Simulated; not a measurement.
Consider vertical energies of changing the electron count of CH₅BO₂Si, SMILES O=C([SiH3])BO (unnamed code through its Python package).

Script `ip_ch5bo2si.py`:
```python
import dft as az


def single_point(molecule, charge=0, unpaired=0):
    calc = (
        molecule.calculation()
        .basis(gaussian='def2-TZVP')
        .functional('r2SCAN')
    )
    if charge:
        calc = calc.charge(charge)
    if unpaired:
        calc = calc.spin('collinear', total=unpaired)
    report = calc.run(threads=1).report
    if report['published_state_doubts']:
        print('  doubts:', report['published_state_doubts'])
    return report['free_energy_ev']

geometry = (
    az.Crystal.molecule()
    .atom('O', [-0.4077, 1.672, 0.3658])
    .atom('C', [-0.2064, 0.5397, 0.1421])
    .atom('Si', [-0.1492, -0.6405, 1.5386])
    .atom('B', [0.0785, 0.0464, -1.3259])
    .atom('O', [-0.086, 0.9595, -2.4618])
    .atom('H', [0.1749, 0.1062, 2.7925])
    .atom('H', [0.9749, -1.6239, 1.3089])
    .atom('H', [-1.3667, -1.3203, 1.6773])
    .atom('H', [0.2318, -1.0895, -1.4864])
    .atom('H', [0.839, 1.2993, -2.5483])
)

parent = single_point(geometry, 0, 0)
cation = single_point(geometry, 1, 1)
print(f'E(N)   = {parent:.5f} eV')
print(f'E(N-1) = {cation:.5f} eV  (1 unpaired)')
print(f'vertical ionisation energy {cation - parent:.3f} eV')
```

What does it cost to change the electron count at this fixed geometry?

At this unrelaxed geometry removing an electron costs 8.55 eV.

The run itself:

```console
$ python ip_ch5bo2si.py
E(N)   = -13763.78972 eV
E(N-1) = -13755.23897 eV  (1 unpaired)
vertical ionisation energy 8.551 eV
```

Reading the output:
- Total energies depend on the basis set; only differences at equal settings carry meaning.
- The geometry is a force-field or estimated start, not a minimum of this method, and the basis set is short of its limit. All parts are taken at fixed geometry, without zero-point energy. At an unrelaxed start these energies can be a whole eV from those at the minimum, and a small affinity can change sign.
- Hardware and time: 28 s on 1 thread of Arm Neoverse V2, on a shared host, peak memory 0.37 GiB.
